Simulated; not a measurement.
# C2H7BO2S: the cost of one run

Method: RKS BHLYP-D4/STO-3G.

### 1 The structure to begin with

Bond lengths: B1–S2 1.954 Å, S2–C3 1.828 Å, C3–O4 1.401 Å, C3–O5 1.387 Å, O5–C6 1.436 Å, B1–H7 1.163 Å, B1–H8 1.159 Å, C3–H9 1.176 Å, O4–H10 0.941 Å, C6–H11 1.108 Å, C6–H12 1.124 Å, C6–H13 1.097 Å. Angles (14 of 18 angles, heavy atoms first): B1–S2–C3 96.4°, S2–C3–O4 110.6°, S2–C3–O5 110.6°, O4–C3–O5 111.2°, C3–O5–C6 111.3°, S2–B1–H7 118.4°, S2–B1–H8 117.8°, S2–C3–H9 107.3°, O4–C3–H9 106.1°, O5–C3–H9 110.9°, C3–O4–H10 107.5°, O5–C6–H11 109.5°, O5–C6–H12 111.2°, O5–C6–H13 110.7°.

Structure file:

```xyz
13

B     0.7764   -2.5468    0.2488
S    -0.8061   -1.4168    0.4366
C    -0.1523    0.0087   -0.5030
O     0.0578   -0.3394   -1.8434
O    -1.0056    1.0969   -0.3949
C    -0.7126    1.8748    0.7765
H     1.6218   -2.4515    1.0413
H     0.8636   -3.2005   -0.7041
H     0.9082    0.2625   -0.0621
H     0.4546    0.4005   -2.2683
H    -1.4942    2.6479    0.9130
H     0.2927    2.3719    0.6946
H    -0.7838    1.2569    1.6799
```

### 2 Preparing the start

input.yaml

```yaml
crystal:
  periodic: [false, false, false]
  atoms:
    - { symbol: B, position_ang: [0.7764, -2.5468, 0.2488] }
    - { symbol: S, position_ang: [-0.8061, -1.4168, 0.4366] }
    - { symbol: C, position_ang: [-0.1523, 0.0087, -0.503] }
    - { symbol: O, position_ang: [0.0578, -0.3394, -1.8434] }
    - { symbol: O, position_ang: [-1.0056, 1.0969, -0.3949] }
    - { symbol: C, position_ang: [-0.7126, 1.8748, 0.7765] }
    - { symbol: H, position_ang: [1.6218, -2.4515, 1.0413] }
    - { symbol: H, position_ang: [0.8636, -3.2005, -0.7041] }
    - { symbol: H, position_ang: [0.9082, 0.2625, -0.0621] }
    - { symbol: H, position_ang: [0.4546, 0.4005, -2.2683] }
    - { symbol: H, position_ang: [-1.4942, 2.6479, 0.913] }
    - { symbol: H, position_ang: [0.2927, 2.3719, 0.6946] }
    - { symbol: H, position_ang: [-0.7838, 1.2569, 1.6799] }
basis:
  gaussian: { orbitals: STO-3G }
hamiltonian:
  xc: { name: BHLYP }
  dispersion: d4
relax:
  f_tol: 0.02
  max_steps: 40
scf:
  lower_state_search: "off"
```

Launch:

```sh
> dft run input.yaml --threads 1 --pin off --max-ram 2048MiB --backend cpu --events-out ev --progress --plain --runs-dir out
```

Q: Estimate wall time and peak memory on 1 thread of Arm Neoverse V1, shared host.

About 1.8 min, with a peak of 0.14 GiB.
